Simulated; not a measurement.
# LiAgAs: one candidate structure, part 2 of 3

Where does LiAgAs go from the start given, random cell with space group I4/mmm (No. 139)?

DFT PBE, scalar-relativistic, plane waves, PAW. Earlier steps stand in the parts before.

**3. Rough relaxation on the coarse mesh**

input.yaml

```yaml
crystal:
  lattice:
    - [-2.6196884675, 2.6196884675, 4.9674015475]
    - [2.6196884675, -2.6196884675, 4.9674015475]
    - [2.6196884675, 2.6196884675, -4.9674015475]
  atoms:
    - { symbol: Li, position: [0.0, 0.5, 0.5] }
    - { symbol: Li, position: [0.5, 0.0, 0.5] }
    - { symbol: Ag, position: [0.1898760799, 0.1898760799, 0.0] }
    - { symbol: Ag, position: [0.8101239201, 0.8101239201, 0.0] }
    - { symbol: As, position: [0.25, 0.75, 0.5] }
    - { symbol: As, position: [0.75, 0.25, 0.5] }
basis:
  ecutwfc: 420
kpoints:
  mp_grid: { grid: [6, 6, 6] }
hamiltonian:
  xc: pbe
scf:
  occupations: { method: gaussian, width: 0.1 }
  lower_state_search: "off"
output:
  forces: true
  stress: true
  eigenvalues: true
relax:
  adjacent_minimum: "off"
  f_tol: 0.04
  max_steps: 70
  cell: { stress_tol: 0.4 }
```

The run is started by

```
$ dft run input.yaml --threads 1 --pin off --max-ram 2560MiB --backend cpu --events-out ev --progress --plain --runs-dir out
```

Log, shortened:

```text
Warning: RAYON_NUM_THREADS=1 ignored (pool sized by the plan → 1); use --threads N
[...]
Pseudopotentials: kind: paw
Pseudopotential: Li, paw, valence charge 3, recommended cutoff 420 eV (normal), Li.paw
Pseudopotential: Ag, paw, valence charge 19, recommended cutoff 420 eV (normal), Ag.paw
Pseudopotential: As, paw, valence charge 15, recommended cutoff 420 eV (normal), As.paw
Functional definition: PBE
[...]
Crystal: 6 atoms, lattice volume = 136.360 Å³
[...]
    - [-2.6196884675, 2.6196884675, 4.9674015475]
    - [2.6196884675, -2.6196884675, 4.9674015475]
    - [2.6196884675, 2.6196884675, -4.9674015475]
  atoms:
    - { symbol: Li, position: [0.0, 0.5, 0.5] }
    - { symbol: Li, position: [0.5, 0.0, 0.5] }
    - { symbol: Ag, position: [0.1898760799, 0.1898760799, 0.0] }
    - { symbol: Ag, position: [0.8101239201, 0.8101239201, 0.0] }
    - { symbol: As, position: [0.24999999999999994, 0.7500000000000001, 0.5000000000000001] }
    - { symbol: As, position: [0.7500000000000001, 0.24999999999999994, 0.5000000000000001] }
```

It took 16 s on 1 thread of Arm Neoverse V2, shared host; peak memory 0.5 GiB.

The steps of the relaxation:

| step | E - E(step 1) (eV/cell) | largest force component (eV/Å) | pressure (GPa) | volume (Å³) |
| --- | --- | --- | --- | --- |
| 1 | 0.0000 | 0.0063 | -0.30 | 136.36 |
| 2 | 0.0000 | 0.0063 | -0.30 | 136.36 |

Step 1 is the start. Step 2 repeats the geometry before it on a plane-wave basis chosen anew for that cell, so its energy need not be comparable with the rows above.

Lengths and angles in the start's conventional setting:

|  | before | after | change |
| --- | --- | --- | --- |
| a (Å) | 5.239 | 5.239 | 0.0 % |
| b (Å) | 5.239 | 5.239 | 0.0 % |
| c (Å) | 9.935 | 9.935 | 0.0 % |
| volume (Å³/atom) | 22.73 | 22.73 | 0.0 % |
| shortest distance (Å) | 2.484 | 2.484 | 0.0 % |
| space group (0.01 Å) | I4/mmm | I4/mmm | same |

The run keeps the 16 symmetry operations of the start, so it could not have lowered the symmetry.

**4. Relaxing cell and atoms**

input.yaml: that of step 3 with these lines changed.

```diff
@@ -15,3 +15,3 @@
 kpoints:
-  mp_grid: { grid: [6, 6, 6] }
+  mp_grid: { grid: [10, 10, 10] }
 hamiltonian:
@@ -20,3 +20,2 @@
   occupations: { method: gaussian, width: 0.1 }
-  lower_state_search: "off"
 output:
@@ -27,4 +26,4 @@
   adjacent_minimum: "off"
-  f_tol: 0.04
-  max_steps: 70
-  cell: { stress_tol: 0.4 }
+  f_tol: 0.01
+  max_steps: 80
+  cell: { stress_tol: 0.05 }
```

The run is started by

```
$ dft run input.yaml --threads 1 --pin off --max-ram 2560MiB --backend cpu --events-out ev --progress --plain --runs-dir out
```

Log:

```text
Warning: RAYON_NUM_THREADS=1 ignored (pool sized by the plan → 1); use --threads N
[... 10 set-up lines as earlier in the session ...]
Crystal: 6 atoms, lattice volume = 136.360 Å³
Basis set: ecut = 420 eV, 2697 PW (Γ), exchange–correlation on 90×90×90 points (8 copies of the dense FFT grid, shifted against one another)
Bands: 45, of which v1, the nominal top of the filled ones, is band 37 counted from 1 (36 counted from 0)
[... 1 set-up line as earlier in the session ...]
Space group: I4/mmm (ITA 139), of the structure as read, at distance tolerance 5.1e-5 Å
k-points: 102 of 1000
[... 10 set-up lines as earlier in the session ...]
SCF iter   1: F=—  HF=-25303.403170 eV  |F-HF|=—  |Δ(HF+E_count)|=         —  Δρ=2.56e-3  dr2=1.94e-2  ethr=1.77e-3  ⟨swp⟩=7.0  Hψ=16654  notcnv=0  defer=16
preconditioner: auto → LDOS  [metal: Δε(μ)=0.006 eV  Ē_g=8.247 eV  σ=0.100 eV  W_gap=0.04  n_scr=34 (ndim 8)  ℏωp=18.5 eV  f_vac=0.157  D(μ)=1.60/eV (n_scr^D=10)  β→1.0]
SCF iter   2: F=—  HF=-25303.403392 eV  |F-HF|=—  |Δ(HF+E_count)|=   2.22e-4  Δρ=1.51e-3  dr2=6.67e-3  ethr=2.63e-5  ⟨swp⟩=2.0  Hψ=7320  notcnv=0  defer=90
SCF iter   3: F=—  HF=-25303.401707 eV  |F-HF|=—  |Δ(HF+E_count)|=   1.69e-3  Δρ=5.30e-4  dr2=6.37e-4  ethr=9.01e-6  ⟨swp⟩=2.0  Hψ=6004  notcnv=0  defer=90
SCF iter   4: F=—  HF=-25303.401566 eV  |F-HF|=—  |Δ(HF+E_count)|=   1.41e-4  Δρ=1.14e-4  dr2=2.68e-5  ethr=8.61e-7  ⟨swp⟩=2.0  Hψ=5850  notcnv=0  defer=90
SCF iter   5: F=—  HF=-25303.401669 eV  |F-HF|=—  |Δ(HF+E_count)|=   1.03e-4  Δρ=5.50e-5  dr2=3.79e-6  ethr=3.62e-8  ⟨swp⟩=3.0  Hψ=8341  notcnv=0  defer=90
SCF iter   6: F=—  HF=-25303.401669 eV  |F-HF|=—  |Δ(HF+E_count)|=   7.29e-8  Δρ=8.07e-6  dr2=1.33e-7  ethr=5.12e-9  ⟨swp⟩=3.0  Hψ=8805  notcnv=0  defer=90
SCF iter   7: F=-25303.401669 eV  HF=-25303.401669 eV  |F-HF|=4.66e-9  |Δ(HF+E_count)|=   1.40e-7  Δρ=1.55e-6  dr2=4.29e-9  ethr=1.35e-10  ⟨swp⟩=8.9  Hψ=18387  notcnv=0
SCF 1 converged in 7 iterations: F = -25303.401669 eV  dr2 = 4.29e-9
relax step   1: F+E_penalty+E_count = -25303.40166919 eV  Δ(F+E_penalty+E_count) = +0.000e0 eV  max|allowed force component| = 2.396e-2 eV/Å  Δτ_max = 0.0000 Å  P = -0.303 GPa  Ω = 136.360 Å³  (7 SCF iters, dr2 threshold 1.00e-7 eV, accepted)
Crystal: 6 atoms, lattice volume = 134.684 Å³
Basis set: ecut = 420 eV, 2689 PW (Γ), exchange–correlation on 90×90×90 points (8 copies of the dense FFT grid, shifted against one another)
[... 2 set-up lines as earlier in the session ...]
iter 1 solved again at ethr=4.17e-6 eV; its pass at ethr=3.10e-3 eV (dr2=3.09e-3 eV) is discarded
SCF iter   1: F=—  HF=-25303.406016 eV  |F-HF|=—  |Δ(HF+E_count)|=         —  Δρ=1.44e-3  dr2=3.24e-3  ethr=4.17e-6  ⟨swp⟩=1.8  Hψ=20881  notcnv=0
preconditioner: auto → LDOS  [metal: Δε(μ)=0.010 eV  Ē_g=8.282 eV  σ=0.100 eV  W_gap=0.05  n_scr=34 (ndim 8)  ℏωp=18.7 eV  f_vac=0.155  D(μ)=1.74/eV (n_scr^D=10)  β→1.0]
SCF iter   2: F=—  HF=-25303.405611 eV  |F-HF|=—  |Δ(HF+E_count)|=   4.05e-4  Δρ=1.04e-3  dr2=1.32e-3  ethr=4.17e-6  ⟨swp⟩=2.0  Hψ=7193  notcnv=0
SCF iter   3: F=—  HF=-25303.405344 eV  |F-HF|=—  |Δ(HF+E_count)|=   2.67e-4  Δρ=3.98e-4  dr2=2.03e-4  ethr=1.78e-6  ⟨swp⟩=2.0  Hψ=8194  notcnv=0
SCF iter   4: F=—  HF=-25303.405382 eV  |F-HF|=—  |Δ(HF+E_count)|=   3.77e-5  Δρ=8.46e-5  dr2=9.56e-6  ethr=2.74e-7  ⟨swp⟩=2.0  Hψ=5746  notcnv=0
SCF iter   5: F=—  HF=-25303.405381 eV  |F-HF|=—  |Δ(HF+E_count)|=   1.07e-6  Δρ=1.22e-5  dr2=3.63e-7  ethr=1.29e-8  ⟨swp⟩=2.0  Hψ=6187  notcnv=0
SCF iter   6: F=-25303.405380 eV  HF=-25303.405380 eV  |F-HF|=4.38e-9  |Δ(HF+E_count)|=   6.10e-8  Δρ=2.13e-6  dr2=8.40e-9  ethr=3.70e-10  ⟨swp⟩=5.3  Hψ=17006  notcnv=0
SCF 2 converged in 6 iterations: F = -25303.405380 eV  dr2 = 8.40e-9
relax step   2: F+E_penalty+E_count = -25303.40538045 eV  Δ(F+E_penalty+E_count) = -3.711e-3 eV  max|allowed force component| = 3.150e-2 eV/Å  Δτ_max = 0.0328 Å  P = +0.002 GPa  Ω = 134.684 Å³  energy of the carried Pulay correction = +2.783e-4 eV  (6 SCF iters, dr2 threshold 2.74e-7 eV, accepted)
Crystal: 6 atoms, lattice volume = 133.156 Å³
Basis set: ecut = 420 eV, 2617 PW (Γ), exchange–correlation on 90×90×90 points (8 copies of the dense FFT grid, shifted against one another)
iter 1 solved again at ethr=1.38e-5 eV; its pass at ethr=3.10e-3 eV (dr2=1.02e-2 eV) is discarded
SCF iter   1: F=—  HF=-25303.410347 eV  |F-HF|=—  |Δ(HF+E_count)|=         —  Δρ=2.99e-3  dr2=1.14e-2  ethr=1.38e-5  ⟨swp⟩=1.4  Hψ=20635  notcnv=0
preconditioner: auto → LDOS  [metal: Δε(μ)=0.016 eV  Ē_g=8.316 eV  σ=0.100 eV  W_gap=0.09  n_scr=34 (ndim 8)  ℏωp=18.8 eV  f_vac=0.151  D(μ)=1.97/eV (n_scr^D=10)  β→1.0]
SCF iter   2: F=—  HF=-25303.408240 eV  |F-HF|=—  |Δ(HF+E_count)|=   2.11e-3  Δρ=9.98e-4  dr2=1.13e-3  ethr=1.38e-5  ⟨swp⟩=2.0  Hψ=6279  notcnv=0
SCF iter   3: F=—  HF=-25303.408345 eV  |F-HF|=—  |Δ(HF+E_count)|=   1.05e-4  Δρ=8.94e-4  dr2=8.94e-4  ethr=1.53e-6  ⟨swp⟩=2.0  Hψ=8379  notcnv=0
SCF iter   4: F=—  HF=-25303.408071 eV  |F-HF|=—  |Δ(HF+E_count)|=   2.74e-4  Δρ=6.27e-5  dr2=4.22e-6  ethr=1.21e-6  ⟨swp⟩=2.5  Hψ=8098  notcnv=0
SCF iter   5: F=—  HF=-25303.408168 eV  |F-HF|=—  |Δ(HF+E_count)|=   9.65e-5  Δρ=2.04e-5  dr2=1.11e-6  ethr=5.71e-9  ⟨swp⟩=2.0  Hψ=8391  notcnv=0
SCF iter   6: F=-25303.408168 eV  HF=-25303.408168 eV  |F-HF|=1.43e-8  |Δ(HF+E_count)|=   3.59e-8  Δρ=6.13e-6  dr2=5.00e-8  ethr=8.38e-11  ⟨swp⟩=3.8  Hψ=19260  notcnv=0
SCF 3 converged in 6 iterations: F = -25303.408168 eV  dr2 = 5.00e-8
relax step   3: F+E_penalty+E_count = -25303.40816782 eV  Δ(F+E_penalty+E_count) = -2.787e-3 eV  max|allowed force component| = 1.207e-4 eV/Å  Δτ_max = 0.0768 Å  P = -0.042 GPa  Ω = 133.156 Å³  energy of the carried Pulay correction = +5.350e-4 eV  (6 SCF iters, dr2 threshold 6.20e-8 eV, accepted)
Crystal: 6 atoms, lattice volume = 132.754 Å³
Basis set: ecut = 420 eV, 2601 PW (Γ), exchange–correlation on 90×90×90 points (8 copies of the dense FFT grid, shifted against one another)
iter 1 solved again at ethr=6.83e-7 eV; its pass at ethr=3.10e-3 eV (dr2=5.05e-4 eV) is discarded
SCF iter   1: F=—  HF=-25303.408392 eV  |F-HF|=—  |Δ(HF+E_count)|=         —  Δρ=5.82e-4  dr2=5.38e-4  ethr=6.83e-7  ⟨swp⟩=2.2  Hψ=20037  notcnv=0
preconditioner: auto → LDOS  [metal: Δε(μ)=0.013 eV  Ē_g=8.345 eV  σ=0.100 eV  W_gap=0.07  n_scr=34 (ndim 8)  ℏωp=18.8 eV  f_vac=0.150  D(μ)=1.98/eV (n_scr^D=10)  β→1.0]
SCF iter   2: F=—  HF=-25303.408305 eV  |F-HF|=—  |Δ(HF+E_count)|=   8.72e-5  Δρ=3.08e-4  dr2=1.04e-4  ethr=6.83e-7  ⟨swp⟩=2.0  Hψ=6265  notcnv=0
SCF iter   3: F=—  HF=-25303.408303 eV  |F-HF|=—  |Δ(HF+E_count)|=   1.77e-6  Δρ=2.08e-4  dr2=5.30e-5  ethr=1.41e-7  ⟨swp⟩=2.0  Hψ=8379  notcnv=0
SCF iter   4: F=—  HF=-25303.408289 eV  |F-HF|=—  |Δ(HF+E_count)|=   1.41e-5  Δρ=8.41e-5  dr2=8.90e-6  ethr=7.16e-8  ⟨swp⟩=2.0  Hψ=5340  notcnv=0
SCF iter   5: F=—  HF=-25303.408369 eV  |F-HF|=—  |Δ(HF+E_count)|=   8.06e-5  Δρ=1.62e-5  dr2=3.80e-7  ethr=1.20e-8  ⟨swp⟩=2.0  Hψ=5839  notcnv=0
SCF iter   6: F=-25303.408369 eV  HF=-25303.408369 eV  |F-HF|=5.57e-9  |Δ(HF+E_count)|=   8.57e-8  Δρ=2.11e-6  dr2=5.54e-9  ethr=1.63e-11  ⟨swp⟩=3.0  Hψ=20747  notcnv=0
SCF 4 converged in 6 iterations: F = -25303.408369 eV  dr2 = 5.54e-9
relax step   4: F+E_penalty+E_count = -25303.40836930 eV  Δ(F+E_penalty+E_count) = -2.015e-4 eV  max|allowed force component| = 1.994e-3 eV/Å  Δτ_max = 0.0134 Å  P = -0.008 GPa  Ω = 132.754 Å³  energy of the carried Pulay correction = +6.029e-4 eV  (6 SCF iters, dr2 threshold 1.21e-8 eV, accepted)
Crystal: 6 atoms, lattice volume = 132.409 Å³
iter 1 solved again at ethr=6.47e-7 eV; its pass at ethr=3.10e-3 eV (dr2=4.79e-4 eV) is discarded
SCF iter   1: F=—  HF=-25303.408492 eV  |F-HF|=—  |Δ(HF+E_count)|=         —  Δρ=5.77e-4  dr2=5.19e-4  ethr=6.47e-7  ⟨swp⟩=2.2  Hψ=20000  notcnv=0
preconditioner: auto → LDOS  [metal: Δε(μ)=0.007 eV  Ē_g=8.357 eV  σ=0.100 eV  W_gap=0.04  n_scr=34 (ndim 8)  ℏωp=18.8 eV  f_vac=0.149  D(μ)=2.00/eV (n_scr^D=10)  β→1.0]
SCF iter   2: F=—  HF=-25303.408397 eV  |F-HF|=—  |Δ(HF+E_count)|=   9.50e-5  Δρ=2.52e-4  dr2=6.94e-5  ethr=6.47e-7  ⟨swp⟩=2.0  Hψ=6274  notcnv=0
SCF iter   3: F=—  HF=-25303.408404 eV  |F-HF|=—  |Δ(HF+E_count)|=   7.48e-6  Δρ=2.06e-4  dr2=5.14e-5  ethr=9.38e-8  ⟨swp⟩=2.0  Hψ=8381  notcnv=0
SCF iter   4: F=—  HF=-25303.408391 eV  |F-HF|=—  |Δ(HF+E_count)|=   1.33e-5  Δρ=4.61e-5  dr2=2.68e-6  ethr=6.94e-8  ⟨swp⟩=2.0  Hψ=5714  notcnv=0
SCF iter   5: F=—  HF=-25303.408473 eV  |F-HF|=—  |Δ(HF+E_count)|=   8.17e-5  Δρ=5.43e-6  dr2=5.36e-8  ethr=3.62e-9  ⟨swp⟩=2.0  Hψ=6290  notcnv=0
SCF iter   6: F=—  HF=-25303.408473 eV  |F-HF|=—  |Δ(HF+E_count)|=   2.39e-9  Δρ=1.10e-6  dr2=2.06e-9  ethr=7.24e-11  ⟨swp⟩=2.0  Hψ=8291  notcnv=0
SCF iter   7: F=—  HF=-25303.408473 eV  |F-HF|=—  |Δ(HF+E_count)|=   1.19e-9  Δρ=2.73e-7  dr2=6.63e-11  ethr=2.78e-12  ⟨swp⟩=2.0  Hψ=7372  notcnv=0
SCF iter   8: F=-25303.408473 eV  HF=-25303.408473 eV  |F-HF|=7.28e-12  |Δ(HF+E_count)|=  6.55e-11  Δρ=4.01e-8  dr2=1.71e-12  ethr=1.00e-12  ⟨swp⟩=4.0  Hψ=14251  notcnv=0
SCF 5 converged in 8 iterations: F = -25303.408473 eV  dr2 = 1.71e-12
relax step   5: F+E_penalty+E_count = -25303.40847291 eV  Δ(F+E_penalty+E_count) = -1.036e-4 eV  max|allowed force component| = 4.891e-4 eV/Å  Δτ_max = 0.0135 Å  P = +0.001 GPa  Ω = 132.409 Å³  energy of the carried Pulay correction = +6.615e-4 eV  (8 SCF iters, accepted)
Initial wavefunctions: pseudopotential atomic-orbital guess (no wavefunctions were taken with the density)
iter 1 solved again at ethr=7.03e-8 eV; its pass at ethr=3.10e-3 eV (dr2=5.21e-5 eV) is discarded
SCF iter   1: F=—  HF=-25303.407676 eV  |F-HF|=—  |Δ(HF+E_count)|=         —  Δρ=5.11e-5  dr2=6.22e-7  ethr=7.03e-8  ⟨swp⟩=3.0  Hψ=27522  notcnv=0
preconditioner: auto → LDOS  [metal: Δε(μ)=0.008 eV  Ē_g=8.362 eV  σ=0.100 eV  W_gap=0.04  n_scr=34 (ndim 8)  ℏωp=18.8 eV  f_vac=0.149  D(μ)=2.00/eV (n_scr^D=10)  β→1.0]
SCF iter   2: F=—  HF=-25303.407765 eV  |F-HF|=—  |Δ(HF+E_count)|=   8.93e-5  Δρ=2.56e-5  dr2=6.18e-7  ethr=8.41e-10  ⟨swp⟩=2.0  Hψ=8380  notcnv=0
SCF iter   3: F=—  HF=-25303.407765 eV  |F-HF|=—  |Δ(HF+E_count)|=   2.60e-7  Δρ=7.18e-6  dr2=5.21e-8  ethr=8.35e-10  ⟨swp⟩=2.0  Hψ=8375  notcnv=0
SCF iter   4: F=—  HF=-25303.407765 eV  |F-HF|=—  |Δ(HF+E_count)|=   9.93e-9  Δρ=1.09e-6  dr2=9.02e-10  ethr=7.04e-11  ⟨swp⟩=2.9  Hψ=8936  notcnv=0
SCF iter   5: F=—  HF=-25303.407765 eV  |F-HF|=—  |Δ(HF+E_count)|=  2.55e-11  Δρ=3.08e-7  dr2=7.91e-11  ethr=1.22e-12  ⟨swp⟩=2.0  Hψ=7378  notcnv=0
SCF iter   6: F=-25303.407765 eV  HF=-25303.407765 eV  |F-HF|=3.64e-12  |Δ(HF+E_count)|=  2.91e-11  Δρ=4.64e-8  dr2=1.23e-12  ethr=1.00e-12  ⟨swp⟩=4.3  Hψ=14235  notcnv=0
SCF 6 converged in 6 iterations: F = -25303.407765 eV  dr2 = 1.23e-12
relax step   6: F+E_penalty+E_count = -25303.40776521 eV  Δ(F+E_penalty+E_count) = +7.077e-4 eV  max|allowed force component| = 5.075e-4 eV/Å  Δτ_max = 0.0000 Å  P = +0.003 GPa  Ω = 132.409 Å³  stress off target by 1.13e-2 GPa  SCF on the basis re-selected at this cell (its energy is not comparable with the rows above)  (6 SCF iters)
basis re-selected at this cell: Δ(F+E_penalty+E_count) = +7.077e-4 eV, ΔP = +0.002 GPa vs the last step (what re-selecting the basis moved, of the pressure what is left beyond the Pulay correction that the steps carried, after the strain that the cell walked since its last selection, with what the two solves' SCF thresholds leave and, on support functions, any second-order correction that the steps lacked; it is no measure of the basis error at this ecutwfc). This SCF's stress stands 1.13e-2 GPa from its target on what of the cell is left free (relax.cell.stress_tol is 5.00e-2 GPa) and its largest allowed force component is 5.08e-4 eV/Å (relax.f_tol is 1.00e-2 eV/Å): within both
SCF converged after 6 iterations
Free energy (F): -25303.407765 eV
Harris-Foulkes:  -25303.407765 eV  (|F-HF|=3.64e-12)
Internal energy: -25303.397771 eV  (E = F + TS)
E sigma→0 (E₀):  -25303.402768 eV
Entropy (-TS):   -0.009995 eV (-1.666 meV/atom)
Fermi energy:    7.728953 eV
--- Per-component energies (eV) ---
  E_band       = -1517.681242
  E_kinetic    = 1302.039953
  E_local      = -11823.241632  (includes V_loc(G=0)·N_el)
  E_nonlocal   = -1248.117377
  E_hartree    = 5644.387038
  E_xc         = -548.343188
  E_vxc        = -654.102969  (∫ρ·V_xc dr)
  E_paw        = -11515.530124  (= ΣΔE_a)
  E_vpaw       = -383.033965  (= ΣTr[D̂ρ^β])
  E_aug_tail   = 0.000657  (compensation charges beyond the density's cutoff)
  E_ewald      = -7114.593097
  E_smearing   = -0.009995  (= −TS)
  E_closure    = 0.000000  (closes the sum)
  Σ components = -25303.407765   (vs F -25303.407765, Δ=0.00e0)
--- Forces (eV/Å), atoms counted from 1 ---
  atom   1  Li     0.00000000     0.00000000     0.00000000
  atom   2  Li     0.00000000     0.00000000     0.00000000
  atom   3  Ag     0.00000000     0.00000000    -0.00050752
  atom   4  Ag     0.00000000     0.00000000     0.00050752
  atom   5  As     0.00000000    -0.00000000     0.00000000
  atom   6  As    -0.00000000    -0.00000000     0.00000000
  max |Σ_I F_I| component: 4.34e-19 eV/Å
--- Stress (GPa, compression-positive) ---
       -0.000669       0.000000      -0.000000
       -0.000000      -0.000669      -0.000000
        0.000000       0.000000       0.011344
  P = ⅓ Tr σ = 0.0033 GPa (0.033 kbar)
--- Band table (eV; the first three rows and the last of 102) ---
  k-point 0: bands = ["-84.4726", "-84.4724", "-47.9580", "-47.9580", "-47.9572", "-47.9572", "-47.9293", "-47.9254", "-38.8303", "-38.8289", "-27.6915", "-27.6899", "-27.6850", "-27.6791", "-27.5942", "-27.5942", "-27.5933", "-27.5933", "-27.5732", "-27.5717", "-3.7507", "-2.5161", "2.6941", "2.7411", "2.7411", "2.7703", "2.9041", "2.9765", "2.9765", "3.1077", "3.4174", "4.2667", "5.3774", "5.3774", "5.4835", "7.2342", "7.2918", "7.5667", "7.5667", "8.9728", "10.3263", "10.3263", "11.4772", "11.6684", "14.7940"]
  k-point 1: bands = ["-84.4726", "-84.4724", "-47.9581", "-47.9579", "-47.9573", "-47.9572", "-47.9293", "-47.9254", "-38.8303", "-38.8290", "-27.6913", "-27.6899", "-27.6848", "-27.6794", "-27.5942", "-27.5941", "-27.5934", "-27.5933", "-27.5731", "-27.5718", "-3.6760", "-2.5417", "2.5576", "2.6254", "2.7221", "2.8147", "2.9573", "3.0211", "3.0575", "3.1077", "3.4200", "4.0197", "5.1436", "5.5132", "5.8523", "6.4347", "6.7986", "7.9777", "8.0391", "9.4750", "9.7615", "10.5687", "12.0730", "12.3336", "14.8405"]
  k-point 2: bands = ["-84.4726", "-84.4725", "-47.9581", "-47.9577", "-47.9576", "-47.9572", "-47.9292", "-47.9254", "-38.8301", "-38.8291", "-27.6909", "-27.6899", "-27.6840", "-27.6801", "-27.5943", "-27.5939", "-27.5937", "-27.5934", "-27.5728", "-27.5720", "-3.4653", "-2.6070", "2.3848", "2.5187", "2.6644", "2.6802", "3.0547", "3.0875", "3.1136", "3.1577", "3.4182", "3.7062", "4.7533", "5.3116", "5.5907", "6.3418", "6.8321", "8.0317", "8.6388", "9.3541", "10.6953", "11.2368", "12.7637", "13.5943", "13.9994"]
  k-point 101: bands = ["-84.4726", "-84.4725", "-47.9583", "-47.9583", "-47.9569", "-47.9569", "-47.9290", "-47.9256", "-38.8302", "-38.8291", "-27.6915", "-27.6899", "-27.6851", "-27.6791", "-27.5942", "-27.5942", "-27.5934", "-27.5934", "-27.5737", "-27.5711", "-3.7278", "-2.4841", "2.6284", "2.6713", "2.6713", "2.7107", "2.9358", "3.1876", "3.1876", "3.3890", "3.6375", "3.8466", "4.2684", "4.8067", "4.8067", "7.0807", "7.9464", "7.9464", "8.3793", "10.5731", "11.2835", "12.7326", "12.7326", "13.1581", "13.8748"]
--- Relaxed structure (5 steps of the walk, 5 accepted, 1 SCFs on fresh bases) ---
  F+E_penalty+E_count = -25303.40776521 eV   max|allowed force component| = 5.075e-4 eV/Å   (the final SCF, on the basis selected at the relaxed cell)
  cell:  # Å, volume = 132.4090 Å³
    - [-2.585577439268861, 2.585577439268861, 4.951562449171513]
    - [2.585577439268861, -2.585577439268861, 4.951562449171513]
    - [2.585577439268861, 2.585577439268861, -4.951562449171513]
  atoms:
    - { symbol: Li, position: [2.572437237452745e-35, 0.5, 0.5] }
    - { symbol: Li, position: [0.5, -9.831002485028316e-35, 0.5] }
    - { symbol: Ag, position: [0.17613280351790822, 0.17613280351790822, -3.0787174999196757e-34] }
    - { symbol: Ag, position: [0.8238671964820918, 0.8238671964820918, -3.131472334224205e-34] }
    - { symbol: As, position: [0.24999999999999994, 0.7500000000000001, 0.5000000000000001] }
    - { symbol: As, position: [0.7500000000000001, 0.24999999999999994, 0.5000000000000001] }
```

Wall time 2.6 min (1 thread of Arm Neoverse V2, shared host); peak memory 0.74 GiB.

Relaxation path:

```csv
step,E - E(step 1) (eV/cell),largest force component (eV/Å),pressure (GPa),volume (Å³)
1,0.0000,0.0240,-0.30,136.36
2,-0.0037,0.0315,0.00,134.68
3,-0.0065,0.0001,-0.04,133.16
4,-0.0067,0.0020,-0.01,132.75
5,-0.0068,0.0005,0.00,132.41
6,-0.0061,0.0005,0.00,132.41
```

Step 1 is the start. Step 6 repeats the geometry before it on a plane-wave basis chosen anew for that cell, so its energy need not be comparable with the rows above.

Lengths and angles in the start's conventional setting:

|  | before | after | change |
| --- | --- | --- | --- |
| a (Å) | 5.239 | 5.171 | -1.3 % |
| b (Å) | 5.239 | 5.171 | -1.3 % |
| c (Å) | 9.935 | 9.903 | -0.3 % |
| volume (Å³/atom) | 22.73 | 22.07 | -2.9 % |
| shortest distance (Å) | 2.484 | 2.476 | -0.3 % |
| space group (0.01 Å) | I4/mmm | I4/mmm | same |

Forces and stress were held to the start's 16 operations: a distortion of lower symmetry was not tested.

(Part 2 of 3 ends here.)
